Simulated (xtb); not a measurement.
# C4H5F3OS (s-ethyl trifluorothioacetate): GFN2-xTB

Wanted: a structure relaxation of C4H5F3OS (s-ethyl trifluorothioacetate). 

The results are computed with xtb 6.7.1 later snapshot.

2 further runs of the same task are left out: 2 set aside as unsound or not needed.

## 1. The system as given

C4H5F3OS has 14 atoms, charge 0, and is taken as a singlet. As SMILES, `CCSC(=O)C(F)(F)F`. Geometry: relaxed at GFN2-xTB. This is one conformer, not always the lowest. The run starts from this shape.

Bond lengths: C1–C2 1.515 Å, C2–S3 1.830 Å, S3–C4 1.735 Å, C4–O5 1.200 Å, C4–C6 1.544 Å, C6–F7 1.337 Å, C6–F8 1.333 Å, C6–F9 1.340 Å, C1–H10 1.087 Å, C1–H11 1.087 Å, C1–H12 1.087 Å, C2–H13 1.089 Å, C2–H14 1.089 Å. Some angles: C1–C2–S3 111.6°, C2–S3–C4 99.1°, S3–C4–O5 125.5°, S3–C4–C6 112.1°, O5–C4–C6 122.4°, C4–C6–F7 112.5°, C4–C6–F8 111.6°, C4–C6–F9 110.6°, F7–C6–F8 107.4°, F7–C6–F9 107.1°.

## 2. A geometry optimisation at GFN2-xTB

.CHRG reads:

```
0
```

.UHF reads:

```
0
```

start.xyz reads:

```xyz
14
C4H5F3OS
C      1.370980     0.052730    -1.754740
C      0.440510     1.087640    -1.155670
S      0.333580     0.925780     0.664010
C     -0.822280    -0.364880     0.758210
O     -1.342110    -0.904410    -0.179110
C     -1.162100    -0.733510     2.218020
F     -0.184730    -0.404550     3.069350
F     -1.386550    -2.040550     2.353590
F     -2.266830    -0.091260     2.620700
H      2.362690     0.123700    -1.315160
H      1.451680     0.219080    -2.826350
H      0.981790    -0.949010    -1.591390
H      0.798340     2.101260    -1.327050
H     -0.574970     0.977990    -1.534410
```

On the command line:

```
xtb start.xyz --opt vtight --gfn 2 --parallel 1 > run.log 2> xtb.err
```

Standard output:

```text
* xtb version 6.7.1
[...]
          :  # basis functions                  47          :
[...]
          :  # electrons                        54          :
[...]
          :  Hamiltonian                  GFN2-xTB          :
[...]
          :  net charge                          0          :
          :  unpaired electrons                  0          :
[...]
   *** convergence criteria satisfied after 11 iterations ***
[...]
   *** GEOMETRY OPTIMIZATION CONVERGED AFTER 28 ITERATIONS ***
[...]
   *** convergence criteria satisfied after 3 iterations ***
[...]
         ::                     SUMMARY                     ::
         :::::::::::::::::::::::::::::::::::::::::::::::::::::
         :: total energy             -32.614020824297 Eh    ::
         :: gradient norm              0.000049490747 Eh/a0 ::
         :: HOMO-LUMO gap              3.340744182435 eV    ::
         ::.................................................::
         :: SCC energy               -32.818670567660 Eh    ::
         :: -> isotropic ES            0.063030338576 Eh    ::
         :: -> anisotropic ES          0.002547516949 Eh    ::
         :: -> anisotropic XC         -0.014758356006 Eh    ::
         :: -> dispersion             -0.009961344436 Eh    ::
         :: repulsion energy           0.204649743362 Eh    ::
         :: add. restraining           0.000000000000 Eh    ::
         :: total charge               0.000000000000 e     ::
         :::::::::::::::::::::::::::::::::::::::::::::::::::::
[...]
        27        2.0000           -0.4361474             -11.8682 (HOMO)
        28                         -0.3133773              -8.5274 (LUMO)
[...]
     #   Z          covCN         q      C6AA      α(0)
     1   6          3.782    -0.111    22.645     6.779
     2   6          3.793    -0.013    20.821     6.498
     3  16          2.046    -0.027   142.154    20.067
     4   6          2.806     0.216    23.446     7.933
     5   8          0.874    -0.314    20.032     6.001
     6   6          3.380     0.472    16.810     6.386
     7   9          0.790    -0.191    11.142     3.943
     8   9          0.790    -0.178    11.007     3.919
     9   9          0.790    -0.191    11.140     3.943
    10   1          0.925     0.058     2.220     2.330
    11   1          0.925     0.062     2.178     2.308
    12   1          0.925     0.062     2.172     2.305
    13   1          0.925     0.073     2.056     2.243
    14   1          0.925     0.082     1.962     2.190
[...]
     #   Z sym  total        # sym  WBO       # sym  WBO       # sym  WBO
 ---------------------------------------------------------------------------
     1   6      3.989 --     2      1.026    10      0.985    12      0.984
                            11      0.975
     2   6      3.956 --     1      1.026     3      0.972    13      0.969
                            14      0.966
     3  16      2.507 --     4      1.179     2      0.972     5      0.265
     4   6      3.961 --     5      1.807     3      1.179     6      0.888
     5   8      2.157 --     4      1.807     3      0.265
     6   6      3.837 --     8      0.971     7      0.956     9      0.952
                             4      0.888
     7   9      1.089 --     6      0.956
     8   9      1.103 --     6      0.971
     9   9      1.087 --     6      0.952
    10   1      0.997 --     1      0.985
[...]
molecular dipole:
                 x           y           z       tot (Debye)
 q only:        0.972       0.904      -1.176
   full:        0.863       0.827      -1.272       4.436
molecular quadrupole (traceless):
[...]
          | TOTAL ENERGY              -32.614020824297 Eh   |
          | GRADIENT NORM               0.000049490747 Eh/α |
          | HOMO-LUMO GAP               3.340744182435 eV   |
           -------------------------------------------------
[...]
```

Standard error:

```text
normal termination of xtb
```

It took 0.18 s on 1 thread of Arm Neoverse V2, shared host.

The path in brief:

```csv
step,energy from the first frame kept (eV)
0,0.0000
2,-0.0001
4,-0.0002
6,-0.0004
8,-0.0006
10,-0.0011
12,-0.0013
14,-0.0015
16,-0.0016
18,-0.0017
20,-0.0017
22,-0.0018
24,-0.0018
26,-0.0018
27,-0.0018
```

After the run. Bond lengths: C1–C2 1.515 Å, C2–S3 1.830 Å, S3–C4 1.736 Å, C4–O5 1.200 Å, C4–C6 1.544 Å, C6–F7 1.339 Å, C6–F8 1.331 Å, C6–F9 1.341 Å, C1–H10 1.087 Å, C1–H11 1.088 Å, C1–H12 1.087 Å, C2–H13 1.089 Å, C2–H14 1.089 Å. Some angles: C1–C2–S3 111.6°, C2–S3–C4 99.2°, S3–C4–O5 125.6°, S3–C4–C6 111.6°, O5–C4–C6 122.8°, C4–C6–F7 112.0°, C4–C6–F8 111.7°, C4–C6–F9 110.9°, F7–C6–F8 107.5°, F7–C6–F9 107.0°.

## 3. Results

At GFN2-xTB:

| quantity | value |
| --- | --- |
| total energy at the end | -32.61402 Eh |
| dipole moment | 4.44 D |
| HOMO energy | -11.87 eV |
| LUMO energy | -8.53 eV |
| HOMO–LUMO gap | 3.34 eV |
| dispersion energy | -26.15 kJ/mol |
| mean polarisability (D4 model) | 76.8 bohr³ |

In words: At the final geometry: Bond lengths: C1–C2 1.515 Å, C2–S3 1.830 Å, S3–C4 1.736 Å, C4–O5 1.200 Å, C4–C6 1.544 Å, C6–F7 1.339 Å, C6–F8 1.331 Å, C6–F9 1.341 Å, C1–H10 1.087 Å, C1–H11 1.088 Å, C1–H12 1.087 Å, C2–H13 1.089 Å, C2–H14 1.089 Å. Some angles: C1–C2–S3 111.6°, C2–S3–C4 99.2°, S3–C4–O5 125.6°, S3–C4–C6 111.6°, O5–C4–C6 122.8°, C4–C6–F7 112.0°, C4–C6–F8 111.7°, C4–C6–F9 110.9°, F7–C6–F8 107.5°, F7–C6–F9 107.0°. The optimisation took 28 steps and changed the energy by -0.002 eV. Mulliken charges run from -0.31 on O5 to +0.47 on C6.
